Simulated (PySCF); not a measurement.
**CaI under other conditions**

How does CaI answer to another spin, charge, distance or environment?

The runs use PySCF 2.14.0; each script names its method and basis.

7 further runs of the same task are left out: 2 for a known fault of the program, 5 that didn't finish.

### Step 1. The system as given

CaI: 2 atoms, charge 0, spin multiplicity 2.

Bond lengths: Ca1–I2 2.427 Å.

### Step 2. The base run

File input.py:

```python
from pyscf import gto, scf, mp

mol = gto.M(
    atom='Ca 0 0 0; I 0 0 2.427',
    basis='def2-svp',
    ecp={'I': 'def2-svp'},
    charge=0,
    spin=1,
    symmetry=True,
    verbose=4,
)
mf = scf.UHF(mol)
mf.kernel()
mp.MP2(mf, frozen=9).kernel()
mf.dip_moment()
print('orbital energies (hartree):', [e[max(0, n-3):n+3].round(4) for e, n in zip(mf.mo_energy, mol.nelec)])
```

Command:

```
$ OMP_NUM_THREADS=1 python input.py
```

Its log is not repeated here.

In short: E(SCF) = -973.363671 Eh, 12 cycles, E(MP2) − E(SCF) = -0.22842 Eh, ⟨S²⟩ = 0.751, μ = 3.44 D (of the SCF density).

The bond length is a typed value, not an optimised one.

### Step 3. Quartet

Edit 1 changes spin (2S): 1 → 3.

Edit input.py of step 2 so:

```diff
@@ -7,3 +7,3 @@
     charge=0,
-    spin=1,
+    spin=3,
     symmetry=True,
```

Command:

```
$ OMP_NUM_THREADS=1 python input.py
```

The program printed:

```text
[lines on the frontier levels of each cycle are left out]
PySCF version 2.14.0

[INPUT] verbose = 4
[INPUT] num. atoms = 2
[INPUT] num. electrons = 45
[INPUT] charge = 0
[INPUT] spin (= nelec alpha-beta = 2S) = 3
[INPUT] symmetry True subgroup None
[INPUT] Mole.unit = angstrom
[INPUT] Symbol           X                Y                Z      unit          X                Y                Z       unit  Magmom
[INPUT]  1 Ca     0.000000000000   0.000000000000   0.000000000000 AA    0.000000000000   0.000000000000   0.000000000000 Bohr   0.0
[INPUT]  2 I      0.000000000000   0.000000000000   2.427000000000 AA    0.000000000000   0.000000000000   4.586365304319 Bohr   0.0

nuclear repulsion = 109.018790877627
point group symmetry = Coov
symmetry origin: [0.         0.         3.32982686]
symmetry axis x: [1. 0. 0.]
symmetry axis y: [0. 1. 0.]
symmetry axis z: [0. 0. 1.]
num. orbitals of irrep A1 = 20
num. orbitals of irrep E1x = 11
num. orbitals of irrep E1y = 11
num. orbitals of irrep E2x = 4
num. orbitals of irrep E2y = 4
number of shells = 20
number of NR pGTOs = 122
number of NR cGTOs = 50
basis = def2-svp
ecp = {'I': 'def2-svp'}

******** <class 'pyscf.scf.uhf_symm.SymAdaptedUHF'> ********
method = SymAdaptedUHF
initial guess = minao
damping factor = 0
level_shift factor = 0
DIIS = <class 'pyscf.scf.diis.CDIIS'>
diis_start_cycle = 1
diis_space = 8
diis_damp = 0
SCF conv_tol = 1e-09
SCF conv_tol_grad = None
SCF max_cycles = 50
direct_scf = True
direct_scf_tol = 1e-13
number electrons alpha = 24  beta = 21
Freeze 0 electrons in irreps []
    45 free electrons in irreps A1 E1x E1y E2x E2y
Set gradient conv threshold to 3.16228e-05
init E= -941.536518992081

cycle= 1 E= -972.079482538442  delta_E= -30.5  |g|= 1.51  |ddm|=  6.1

cycle= 2 E= -972.779829233272  delta_E= -0.7  |g|= 0.766  |ddm|= 4.47

cycle= 3 E= -973.118846123729  delta_E= -0.339  |g|= 0.0836  |ddm|= 1.27

cycle= 4 E= -973.130633941763  delta_E= -0.0118  |g|= 0.0329  |ddm|= 0.409

cycle= 5 E= -973.133199866154  delta_E= -0.00257  |g|= 0.0164  |ddm|= 0.159
cycle= 6 E= -973.134194311487  delta_E= -0.000994  |g|= 0.00716  |ddm|= 0.138
cycle= 7 E= -973.134415778255  delta_E= -0.000221  |g|= 0.00198  |ddm|= 0.108
cycle= 8 E= -973.134438454681  delta_E= -2.27e-05  |g|= 0.000849  |ddm|= 0.0341
cycle= 9 E= -973.134445376364  delta_E= -6.92e-06  |g|= 0.000352  |ddm|= 0.0233
cycle= 10 E= -973.134446782705  delta_E= -1.41e-06  |g|= 0.000177  |ddm|= 0.0114
cycle= 11 E= -973.134447155698  delta_E= -3.73e-07  |g|= 5.59e-05  |ddm|= 0.00769
cycle= 12 E= -973.134447183213  delta_E= -2.75e-08  |g|= 1.59e-05  |ddm|= 0.0022
cycle= 13 E= -973.134447184386  delta_E= -1.17e-09  |g|= 5.46e-06  |ddm|= 0.000397
cycle= 14 E= -973.13444718446  delta_E= -7.41e-11  |g|= 1.25e-06  |ddm|= 6.04e-05
Extra cycle  E= -973.134447184464  delta_E= -4.09e-12  |g|= 6.96e-07  |ddm|= 1.12e-05
converged SCF energy = -973.134447184464  <S^2> = 3.7575388  2S+1 = 4.0037676

******** <class 'pyscf.mp.ump2.UMP2'> ********
nocc = (np.int64(15), np.int64(12)), nmo = (41, 41)
frozen orbitals 9
E(UMP2) = -973.342651242404  E_corr = -0.208204057939655
E(SCS-UMP2) = -973.325655773443  E_corr = -0.191208588978869
E_corr(same-spin) = -0.0676572467869805
E_corr(oppo-spin) = -0.140546811152674
Dipole moment(X, Y, Z, Debye):  0.00000,  0.00000,  6.82305
orbital energies (hartree): [array([-0.4761, -0.1844, -0.1309,  0.0888,  0.0894,  0.0894]), array([-0.9065, -0.4552, -0.4552, -0.1258,  0.0267,  0.1422])]
```

Run time: 0.84 s. Hardware: 1 thread of Intel Xeon 6975P-C, shared host.

This run: E(SCF) = -973.134447 Eh (+6.2375 eV from the base), 14 cycles, E(MP2) − E(SCF) = -0.20820 Eh, ⟨S²⟩ = 3.758, μ = 6.82 D (reversed against the base) (of the SCF density).

This is not the lowest spin state: the same input with spin=1 ends 6.24 eV lower.

### Step 4. Electric field 0.01 a.u.

Edit 2 changes electric field: none → 0.01 a.u.; point-group symmetry: on → off.

Edit input.py of step 2 so:

```diff
@@ -8,3 +8,2 @@
     spin=1,
-    symmetry=True,
     verbose=4,
@@ -12,2 +11,7 @@
 mf = scf.UHF(mol)
+field = 0.01  # electric field along z, atomic units
+h = mf.get_hcore() + field*mol.intor('int1e_r')[2]
+mf.get_hcore = lambda *args: h
+e_nuc = mol.energy_nuc() - field*mol.atom_charges() @ mol.atom_coords()[:, 2]
+mf.energy_nuc = lambda *args: e_nuc
 mf.kernel()
```

Command:

```
$ OMP_NUM_THREADS=1 python input.py
```

The program printed:

```text
[... 6 set-up lines left out, the same as in an earlier log ...]
[INPUT] spin (= nelec alpha-beta = 2S) = 1
[INPUT] symmetry False subgroup None
[... 12 set-up lines left out, the same as in an earlier log ...]
******** <class 'pyscf.scf.uhf.UHF'> ********
method = UHF
[... 12 set-up lines left out, the same as in an earlier log ...]
number electrons alpha = 23  beta = 22
[... 1 set-up line left out, the same as in an earlier log ...]
init E= -941.614653896435
[... the frontier-level lines of each cycle are left out ...]

cycle= 1 E= -972.273725219741  delta_E= -30.7  |g|= 1.57  |ddm|= 5.85
cycle= 2 E= -972.849562330921  delta_E= -0.576  |g|= 0.889  |ddm|= 4.51
cycle= 3 E= -973.319262191686  delta_E= -0.47  |g|= 0.162  |ddm|= 1.81
cycle= 4 E= -973.346839005703  delta_E= -0.0276  |g|= 0.0368  |ddm|= 0.439
cycle= 5 E= -973.35200119733  delta_E= -0.00516  |g|= 0.0196  |ddm|= 0.195
cycle= 6 E= -973.354067426598  delta_E= -0.00207  |g|= 0.0105  |ddm|= 0.112
cycle= 7 E= -973.354870672011  delta_E= -0.000803  |g|= 0.00556  |ddm|= 0.0825
cycle= 8 E= -973.35513086613  delta_E= -0.00026  |g|= 0.00183  |ddm|= 0.0688
cycle= 9 E= -973.355157106901  delta_E= -2.62e-05  |g|= 0.000501  |ddm|= 0.0243
cycle= 10 E= -973.355158149654  delta_E= -1.04e-06  |g|= 0.000127  |ddm|= 0.00505
cycle= 11 E= -973.355158187958  delta_E= -3.83e-08  |g|= 2.97e-05  |ddm|= 0.00117
cycle= 12 E= -973.355158190267  delta_E= -2.31e-09  |g|= 1.27e-05  |ddm|= 0.000176
cycle= 13 E= -973.355158190832  delta_E= -5.65e-10  |g|= 4.3e-06  |ddm|= 7.73e-05
Extra cycle  E= -973.355158190876  delta_E= -4.41e-11  |g|= 2.7e-06  |ddm|= 1.21e-05
converged SCF energy = -973.355158190876  <S^2> = 0.75094327  2S+1 = 2.000943

******** <class 'pyscf.mp.ump2.UMP2'> ********
nocc = (np.int64(14), np.int64(13)), nmo = (41, 41)
frozen orbitals 9
E(UMP2) = -973.582619720507  E_corr = -0.227461529631008
E(SCS-UMP2) = -973.565128757839  E_corr = -0.209970566962981
E_corr(same-spin) = -0.0726730022241095
E_corr(oppo-spin) = -0.154788527406898
Dipole moment(X, Y, Z, Debye): -0.00000, -0.00000, -0.93194
orbital energies (hartree): [array([-0.3343, -0.3343, -0.2152,  0.0611,  0.0611,  0.0625]), array([-0.3503, -0.3341, -0.3341,  0.0021,  0.1099,  0.1141])]
```

Run time: 0.9 s. Hardware: 1 thread of Intel Xeon 6975P-C, shared host.

Result: E(SCF) = -973.355158 Eh (+0.2316 eV from the base), 13 cycles, E(MP2) − E(SCF) = -0.22746 Eh, ⟨S²⟩ = 0.751, μ = 0.93 D (of the SCF density).

### Step 5. Bond 2.136 Å

Edit 3 changes bond length: 2.427 Å → 2.136 Å.

Edit input.py of step 2 so:

```diff
@@ -3,3 +3,3 @@
 mol = gto.M(
-    atom='Ca 0 0 0; I 0 0 2.427',
+    atom='Ca 0 0 0; I 0 0 2.136',
     basis='def2-svp',
```

Command:

```
$ OMP_NUM_THREADS=1 python input.py
```

The program printed:

```text
[lines on the frontier levels of each cycle are left out]
[... 11 set-up lines left out, the same as in an earlier log ...]
[INPUT]  2 I      0.000000000000   0.000000000000   2.136000000000 AA    0.000000000000   0.000000000000   4.036455002071 Bohr   0.0
[... 1 set-up line left out, the same as in an earlier log ...]
nuclear repulsion = 123.87106997191
[... 1 set-up line left out, the same as in an earlier log ...]
symmetry origin: [0.         0.         2.93057692]
[... 32 set-up lines left out, the same as in an earlier log ...]
init E= -941.739081580314

cycle= 1 E= -972.135998015683  delta_E= -30.4  |g|= 1.61  |ddm|= 6.26
cycle= 2 E= -972.866446662107  delta_E= -0.73  |g|= 0.844  |ddm|= 5.03
cycle= 3 E= -973.218942274562  delta_E= -0.352  |g|= 0.11  |ddm|=  1.4
cycle= 4 E= -973.232570721337  delta_E= -0.0136  |g|= 0.027  |ddm|= 0.435
cycle= 5 E= -973.235236977563  delta_E= -0.00267  |g|= 0.015  |ddm|= 0.213
cycle= 6 E= -973.236408762406  delta_E= -0.00117  |g|= 0.00861  |ddm|= 0.124
cycle= 7 E= -973.237019676699  delta_E= -0.000611  |g|= 0.00529  |ddm|= 0.0792
cycle= 8 E= -973.237301917331  delta_E= -0.000282  |g|= 0.00198  |ddm|= 0.0631
cycle= 9 E= -973.237343698176  delta_E= -4.18e-05  |g|= 0.00039  |ddm|= 0.0316
cycle= 10 E= -973.23734436293  delta_E= -6.65e-07  |g|= 0.000107  |ddm|= 0.00489
cycle= 11 E= -973.237344395531  delta_E= -3.26e-08  |g|= 3.15e-05  |ddm|= 0.00149
cycle= 12 E= -973.23734439879  delta_E= -3.26e-09  |g|= 1.13e-05  |ddm|= 0.000313
cycle= 13 E= -973.237344399179  delta_E= -3.89e-10  |g|= 3.53e-06  |ddm|= 7.45e-05
Extra cycle  E= -973.237344399208  delta_E= -2.86e-11  |g|= 2.08e-06  |ddm|= 1.31e-05
converged SCF energy = -973.237344399208  <S^2> = 0.7512226  2S+1 = 2.0012222

******** <class 'pyscf.mp.ump2.UMP2'> ********
nocc = (np.int64(14), np.int64(13)), nmo = (41, 41)
frozen orbitals 9
E(UMP2) = -973.472572517986  E_corr = -0.235228118778772
E(SCS-UMP2) = -973.45328474314  E_corr = -0.215940343932133
E_corr(same-spin) = -0.0765385368489152
E_corr(oppo-spin) = -0.158689581929857
Dipole moment(X, Y, Z, Debye):  0.00000,  0.00000, -2.73994
orbital energies (hartree): [array([-0.3886, -0.3775, -0.1925,  0.0717,  0.0717,  0.0767]), array([-0.3885, -0.3885, -0.3725,  0.0093,  0.1139,  0.123 ])]
```

Wall time 0.89 s (1 thread of Intel Xeon 6975P-C, shared host).

This run: E(SCF) = -973.237344 Eh (+3.4375 eV from the base), 13 cycles, E(MP2) − E(SCF) = -0.23523 Eh, ⟨S²⟩ = 0.751, μ = 2.74 D (of the SCF density).

### Step 6. Bond 2.597 Å

Edit 4 changes bond length: 2.427 Å → 2.597 Å.

Edit input.py of step 2 so:

```diff
@@ -3,3 +3,3 @@
 mol = gto.M(
-    atom='Ca 0 0 0; I 0 0 2.427',
+    atom='Ca 0 0 0; I 0 0 2.597',
     basis='def2-svp',
```

Command:

```
$ OMP_NUM_THREADS=1 python input.py
```

The program printed:

```text
[lines on the frontier levels of each cycle are left out]
[... 11 set-up lines left out, the same as in an earlier log ...]
[INPUT]  2 I      0.000000000000   0.000000000000   2.597000000000 AA    0.000000000000   0.000000000000   4.907618745495 Bohr   0.0
[... 1 set-up line left out, the same as in an earlier log ...]
nuclear repulsion = 101.882404874856
[... 1 set-up line left out, the same as in an earlier log ...]
symmetry origin: [0.         0.         3.56306566]
[... 32 set-up lines left out, the same as in an earlier log ...]
init E= -941.457545886519

cycle= 1 E= -972.287187308959  delta_E= -30.8  |g|= 1.57  |ddm|= 5.88
cycle= 2 E= -972.973654334174  delta_E= -0.686  |g|= 0.843  |ddm|= 4.47
cycle= 3 E= -973.371997108247  delta_E= -0.398  |g|= 0.12  |ddm|=  1.5
cycle= 4 E= -973.38961293466  delta_E= -0.0176  |g|= 0.029  |ddm|= 0.385
cycle= 5 E= -973.392366236178  delta_E= -0.00275  |g|= 0.0135  |ddm|= 0.174
cycle= 6 E= -973.39311405314  delta_E= -0.000748  |g|= 0.0063  |ddm|= 0.0851
cycle= 7 E= -973.393374501699  delta_E= -0.00026  |g|= 0.00363  |ddm|= 0.0488
cycle= 8 E= -973.393486134766  delta_E= -0.000112  |g|= 0.00148  |ddm|= 0.0401
cycle= 9 E= -973.393506063727  delta_E= -1.99e-05  |g|= 0.000417  |ddm|= 0.0196
cycle= 10 E= -973.39350703407  delta_E= -9.7e-07  |g|= 9.72e-05  |ddm|= 0.00494
cycle= 11 E= -973.393507058003  delta_E= -2.39e-08  |g|= 2.29e-05  |ddm|= 0.000964
cycle= 12 E= -973.393507059245  delta_E= -1.24e-09  |g|= 7.68e-06  |ddm|= 0.000146
cycle= 13 E= -973.393507059372  delta_E= -1.27e-10  |g|= 1.47e-06  |ddm|= 4.04e-05
Extra cycle  E= -973.393507059376  delta_E= -4.77e-12  |g|= 7.11e-07  |ddm|= 8.92e-06
converged SCF energy = -973.393507059376  <S^2> = 0.75075159  2S+1 = 2.0007514

******** <class 'pyscf.mp.ump2.UMP2'> ********
nocc = (np.int64(14), np.int64(13)), nmo = (41, 41)
frozen orbitals 9
E(UMP2) = -973.619484499933  E_corr = -0.225977440556665
E(SCS-UMP2) = -973.602178370928  E_corr = -0.208671311551865
E_corr(same-spin) = -0.072117250518614
E_corr(oppo-spin) = -0.153860190038051
Dipole moment(X, Y, Z, Debye):  0.00000,  0.00000, -4.05346
orbital energies (hartree): [array([-0.3533, -0.3533, -0.2132,  0.0579,  0.0579,  0.065 ]), array([-0.3789, -0.3533, -0.3533,  0.002 ,  0.107 ,  0.113 ])]
```

Wall time 0.86 s (1 thread of Intel Xeon 6975P-C, shared host).

This run: E(SCF) = -973.393507 Eh (-0.8119 eV from the base), 13 cycles, E(MP2) − E(SCF) = -0.22598 Eh, ⟨S²⟩ = 0.751, μ = 4.05 D (of the SCF density).

### Step 7. Comparison

```tsv
run	E(SCF) (hartree)	from base (eV)	cycles	gap, α spin (eV)	SCF dipole (D)	after the SCF
base	-973.363671	0	12	7.32	3.44	MP2 correlation -6.216 eV, core frozen
quartet	-973.134447	+6.2375	14	5.98	6.82	MP2 correlation -5.666 eV, core frozen
electric field 0.01 a.u.	-973.355158	+0.2316	13	7.52	0.93	MP2 correlation -6.190 eV, core frozen
bond 2.136 Å	-973.237344	+3.4375	13	7.19	2.74	MP2 correlation -6.401 eV, core frozen
bond 2.597 Å	-973.393507	-0.8119	13	7.38	4.05	MP2 correlation -6.149 eV, core frozen
```

What this shows: The largest comparable shift of the SCF energy, +6.237 eV, comes with the run “quartet”. The quartet solution found lies 6.24 eV above the base doublet at this geometry and level.
